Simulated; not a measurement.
**B started on a Mg site in antifluorite Mg2Si, 96 atoms, charge +1**

How does the host give way around this defect, what does it cost to form, and which levels does it put into the gap? The levels of theory are PBEsol and HSE06.

All numbers are computed with an electronic-structure code (PAW, plane waves).

## Step 1: Starting point

96 atoms (63 Mg, 1 B, 32 Si); a = 12.649 Å, b = 12.649 Å, c = 12.649 Å, α = 90.00°, β = 90.00°, γ = 90.00°. All atoms were shaken off their sites by about 0.02 Å along each axis. Defect site 1: (0.375, 0.625, 0.625).

Plan of the steps: (2) PBEsol relaxation at the single k point (¼, ¼, ¼), on 1 × NVIDIA GB200 with 8 threads of Arm Neoverse-V2; (3) HSE06 single point at the single k point (¼, ¼, ¼), on 1 × NVIDIA GB200 with 8 threads of Arm Neoverse-V2.

## Step 2: PBEsol relaxation in the fixed cell

Input file in.yaml:

```yaml
crystal:
  lattice:
    - [12.649498, 0.000000, 0.000000]
    - [0.000000, 12.649498, 0.000000]
    - [0.000000, 0.000000, 12.649498]
  atoms:
    - { symbol: Mg, position: [0.375242, 0.124860, 0.127925] }
    - { symbol: Mg, position: [0.374474, 0.122552, 0.626700] }
    - { symbol: Mg, position: [0.373038, 0.625492, 0.126009] }
    - { symbol: Mg, position: [0.872701, 0.123621, 0.124572] }
    - { symbol: Mg, position: [0.877331, 0.125158, 0.626038] }
    - { symbol: Mg, position: [0.875572, 0.625712, 0.123896] }
    - { symbol: Mg, position: [0.876228, 0.625583, 0.623816] }
    - { symbol: Mg, position: [0.123610, 0.375733, 0.127289] }
    - { symbol: Mg, position: [0.126879, 0.373079, 0.625069] }
    - { symbol: Mg, position: [0.126500, 0.876273, 0.124160] }
    - { symbol: Mg, position: [0.122098, 0.877176, 0.624130] }
    - { symbol: Mg, position: [0.623337, 0.378168, 0.123298] }
    - { symbol: Mg, position: [0.627186, 0.374483, 0.622776] }
    - { symbol: Mg, position: [0.626000, 0.874818, 0.124822] }
    - { symbol: Mg, position: [0.623257, 0.878933, 0.625177] }
    - { symbol: Mg, position: [0.125853, 0.123375, 0.375609] }
    - { symbol: Mg, position: [0.122393, 0.124867, 0.872933] }
    - { symbol: Mg, position: [0.124043, 0.625631, 0.373051] }
    - { symbol: Mg, position: [0.125799, 0.625714, 0.873896] }
    - { symbol: Mg, position: [0.624749, 0.123545, 0.375127] }
    - { symbol: Mg, position: [0.625910, 0.125591, 0.876804] }
    - { symbol: Mg, position: [0.627356, 0.627239, 0.374972] }
    - { symbol: Mg, position: [0.625763, 0.626272, 0.878101] }
    - { symbol: Mg, position: [0.125938, 0.123395, 0.125174] }
    - { symbol: Mg, position: [0.130109, 0.125291, 0.625729] }
    - { symbol: Mg, position: [0.123752, 0.626183, 0.123061] }
    - { symbol: Mg, position: [0.124658, 0.624450, 0.624229] }
    - { symbol: Mg, position: [0.621856, 0.126040, 0.126865] }
    - { symbol: Mg, position: [0.623139, 0.122485, 0.625331] }
    - { symbol: Mg, position: [0.626993, 0.624093, 0.125045] }
    - { symbol: Mg, position: [0.621791, 0.626136, 0.624119] }
    - { symbol: Mg, position: [0.377275, 0.374724, 0.378100] }
    - { symbol: Mg, position: [0.374969, 0.377305, 0.872342] }
    - { symbol: Mg, position: [0.379246, 0.874787, 0.373630] }
    - { symbol: Mg, position: [0.373335, 0.874188, 0.875425] }
    - { symbol: Mg, position: [0.872949, 0.374336, 0.375605] }
    - { symbol: Mg, position: [0.876067, 0.374049, 0.876657] }
    - { symbol: Mg, position: [0.875557, 0.872150, 0.374792] }
    - { symbol: Mg, position: [0.874219, 0.871676, 0.875513] }
    - { symbol: Mg, position: [0.374604, 0.376562, 0.125555] }
    - { symbol: Mg, position: [0.376011, 0.377182, 0.626977] }
    - { symbol: Mg, position: [0.374788, 0.876200, 0.123420] }
    - { symbol: Mg, position: [0.375506, 0.875728, 0.626803] }
    - { symbol: Mg, position: [0.875017, 0.375207, 0.127861] }
    - { symbol: Mg, position: [0.875381, 0.378679, 0.623809] }
    - { symbol: Mg, position: [0.875300, 0.873344, 0.123442] }
    - { symbol: Mg, position: [0.875919, 0.875612, 0.625262] }
    - { symbol: Mg, position: [0.377698, 0.123134, 0.375502] }
    - { symbol: Mg, position: [0.373970, 0.126957, 0.874565] }
    - { symbol: Mg, position: [0.376400, 0.625640, 0.372960] }
    - { symbol: Mg, position: [0.376703, 0.623637, 0.874936] }
    - { symbol: Mg, position: [0.875977, 0.125657, 0.374189] }
    - { symbol: Mg, position: [0.874265, 0.125378, 0.877454] }
    - { symbol: Mg, position: [0.872523, 0.624990, 0.375980] }
    - { symbol: Mg, position: [0.874452, 0.623888, 0.872847] }
    - { symbol: Mg, position: [0.126220, 0.376776, 0.375043] }
    - { symbol: Mg, position: [0.125131, 0.374964, 0.875580] }
    - { symbol: Mg, position: [0.124587, 0.873476, 0.374756] }
    - { symbol: Mg, position: [0.125646, 0.873699, 0.877356] }
    - { symbol: Mg, position: [0.622417, 0.374630, 0.374421] }
    - { symbol: Mg, position: [0.623518, 0.373044, 0.874989] }
    - { symbol: Mg, position: [0.624583, 0.871879, 0.374155] }
    - { symbol: Mg, position: [0.624296, 0.873038, 0.874257] }
    - { symbol: B, position: [0.375522, 0.623566, 0.623793] }
    - { symbol: Si, position: [0.998684, 0.000138, 0.999308] }
    - { symbol: Si, position: [0.000864, 0.006088, 0.499279] }
    - { symbol: Si, position: [0.001626, 0.501394, 0.003106] }
    - { symbol: Si, position: [0.998532, 0.498347, 0.503435] }
    - { symbol: Si, position: [0.502407, 0.001760, 0.998102] }
    - { symbol: Si, position: [0.500228, 0.999377, 0.500156] }
    - { symbol: Si, position: [0.499494, 0.499475, 0.999279] }
    - { symbol: Si, position: [0.502194, 0.498904, 0.498052] }
    - { symbol: Si, position: [0.250304, 0.249803, 0.999006] }
    - { symbol: Si, position: [0.250726, 0.249215, 0.496601] }
    - { symbol: Si, position: [0.250962, 0.751401, 0.998149] }
    - { symbol: Si, position: [0.249504, 0.749259, 0.496585] }
    - { symbol: Si, position: [0.750789, 0.250243, 0.000390] }
    - { symbol: Si, position: [0.748131, 0.248665, 0.500592] }
    - { symbol: Si, position: [0.751340, 0.749819, 0.999697] }
    - { symbol: Si, position: [0.749888, 0.749692, 0.501691] }
    - { symbol: Si, position: [0.250776, 0.999926, 0.249591] }
    - { symbol: Si, position: [0.249799, 0.001071, 0.750160] }
    - { symbol: Si, position: [0.250685, 0.500702, 0.246156] }
    - { symbol: Si, position: [0.248707, 0.501508, 0.748670] }
    - { symbol: Si, position: [0.750309, 0.999689, 0.249488] }
    - { symbol: Si, position: [0.751138, 0.000046, 0.749862] }
    - { symbol: Si, position: [0.753026, 0.498167, 0.246552] }
    - { symbol: Si, position: [0.748076, 0.500902, 0.748280] }
    - { symbol: Si, position: [0.999783, 0.251854, 0.252662] }
    - { symbol: Si, position: [0.997325, 0.251121, 0.749312] }
    - { symbol: Si, position: [0.002168, 0.751920, 0.248539] }
    - { symbol: Si, position: [0.000978, 0.748961, 0.752374] }
    - { symbol: Si, position: [0.501289, 0.250248, 0.248979] }
    - { symbol: Si, position: [0.499927, 0.250410, 0.751028] }
    - { symbol: Si, position: [0.501464, 0.750867, 0.248503] }
    - { symbol: Si, position: [0.498704, 0.750509, 0.745739] }
  symmetry: { detect: false }
kpoints:
  mp_grid: { grid: [1, 1, 1], shift: [0.25, 0.25, 0.25] }
hamiltonian:
  xc: pbesol
total_charge: 1
scf:
  occupations: { method: fermi_dirac, width: 0.01 }
relax:
  f_tol: 0.03
  max_steps: 80
  escape_saddle: false
  adjacent_minimum: "off"
output:
  forces: true
  eigenvalues: true
  populations: true
  charged_corrections: { epsilon: 19 }
```

Launch:

```console
dft run in.yaml --threads 8 --pin off --max-ram 118750MiB --runs-dir r --events-out ev --progress --plain --backend cuda --devices 0, --max-vram 170GiB
```

Further steps of the session: HSE06 on the final geometry.

Q: Predict the outcome of this session. Wanted: for each run, formation energy; host gap; top filled to lowest empty.

The runs gave:

| level | time | formation energy (eV) | host gap (eV) | top filled to lowest empty (eV) |
| --- | --- | --- | --- | --- |
| PBEsol, relaxation | 5.7 s (GPU) | 3.72 | 0.07 | 0.29 |
| HSE06 | 38 s (GPU) | 3.86 | 0.55 | 0.76 |

| quantity | value |
| --- | --- |
| relaxation | 6 recorded steps, 1.25 eV gained |
| largest shift | 0.44 Å (Si72) |

**Reading.** The relaxation lowers the energy by 1.25 eV; the largest shift is 0.44 Å (Si72). The formation energy at E_F = VBM goes from 3.72 eV (PBEsol) to 3.86 eV (HSE06), as the host gap goes from 0.07 to 0.55 eV. The reservoirs are the elements' reference phases; where the defect changes the composition, the value depends on that choice. HSE06 shows no level inside the gap that the count of atoms sharing it marks as tightly localised. The host's edges were read at Γ, so band-like levels at this k point need not coincide with them. Finite-cell errors of some tenths of an eV remain in such numbers. The dielectric constant of 19 in the correction is an assumed value.
